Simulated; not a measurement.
This script for the interaction energy of a dimer with the counterpoise correction of BrHSSi, SMILES S[Si]Br with the program, Python API holds a mistake.

`brhssi_dimer.py`:
```python
'''Binding of a BrHSSi dimer at a trial geometry.'''

import dft as az

BASIS = 'def2-SVPD'
FUNCTIONAL = 'PBE0'

FIRST = [
    ('S', (-0.5823, 1.001, -0.6928)),
    ('Si', (-0.586, -0.8284, 0.3424)),
    ('Br', (1.4506, -1.1737, 1.0431)),
    ('H', (-0.2823, 1.001, -0.6928)),
]
SECOND = [
    ('S', (-2.6532, -4.5419, -3.2163)),
    ('Si', (-1.4119, -2.8963, -2.8042)),
    ('Br', (-2.6819, -1.3234, -1.985)),
    ('H', (-2.8956, -4.3695, -3.1772)),
]

def energy(atoms, ghosts=()):
    molecule = az.Crystal.molecule()
    for symbol, xyz in atoms:
        molecule = molecule.atom(symbol, xyz)
    calc = (
        molecule.calculation()
        .basis(gaussian=BASIS)
        .functional(FUNCTIONAL)
    )
    deck = calc.input()
    if ghosts:
        deck = deck.set(az.key.basis.gaussian.ghost_atoms, [{'symbol': s, 'position_ang': list(xyz)} for s, xyz in ghosts])
    return az.Session.from_dict(deck).plan().execute().report['free_energy_ev']


def main() -> None:
    # monomers in their own basis and in the basis of the dimer
    both = energy(FIRST + SECOND)
    alone = energy(FIRST) + energy(SECOND)
    ghosted = energy(FIRST, SECOND) + energy(SECOND, FIRST)
    print(f'dimer {both:.6f} eV')
    print(f'interaction, uncorrected   {96.485332 * (both - alone):8.3f} kJ/mol')
    print(f'interaction, counterpoise  {96.485332 * (both - ghosted):8.3f} kJ/mol')
    print(f'basis-set superposition    {96.485332 * (alone - ghosted):8.3f} kJ/mol')


if __name__ == '__main__':
    main()
```

```console
$ python brhssi_dimer.py
dimer -177096.359086 eV
interaction, uncorrected     16.928 kJ/mol
interaction, counterpoise    22.178 kJ/mol
basis-set superposition       5.249 kJ/mol
```

No error stopped it. What is wrong with the input all the same?

The fault: two atoms almost overlap. The change:

```diff
--- before
+++ after
@@ -8,12 +8,12 @@
 FIRST = [
-    ('S', (-0.5823, 1.001, -0.6928)),
-    ('Si', (-0.586, -0.8284, 0.3424)),
-    ('Br', (1.4506, -1.1737, 1.0431)),
-    ('H', (-0.2823, 1.001, -0.6928)),
+    ('S', (-0.1885, 0.9899, -0.6086)),
+    ('Si', (-0.1923, -0.8395, 0.4266)),
+    ('Br', (1.8443, -1.1849, 1.1274)),
+    ('H', (-1.4636, 1.0346, -0.9455)),
 ]
 SECOND = [
-    ('S', (-2.6532, -4.5419, -3.2163)),
-    ('Si', (-1.4119, -2.8963, -2.8042)),
-    ('Br', (-2.6819, -1.3234, -1.985)),
-    ('H', (-2.8956, -4.3695, -3.1772)),
+    ('S', (-2.7467, -4.0256, -2.8627)),
+    ('Si', (-1.5055, -2.3801, -2.4506)),
+    ('Br', (-2.7754, -0.8072, -1.6314)),
+    ('H', (-1.8342, -4.855, -3.3324)),
 ]
```

With that change:

```console
$ python brhssi_dimer.py
dimer -177494.547253 eV
interaction, uncorrected     18.588 kJ/mol
interaction, counterpoise    25.502 kJ/mol
basis-set superposition       6.914 kJ/mol
```

Reading the output:
- Total energies depend on the basis set; only differences at equal settings carry meaning.
- The dimer is a generated trial pose of unrelaxed monomers, not a minimum, so the figure is no binding energy, and the basis set is small.
- This level lacks the dispersion part of the attraction (electrostatics and induction are there), which can decide the sign where the interaction is weak.
- Finished in 49 s on 1 thread of Arm Neoverse V1 (shared host), peak memory 0.75 GiB.
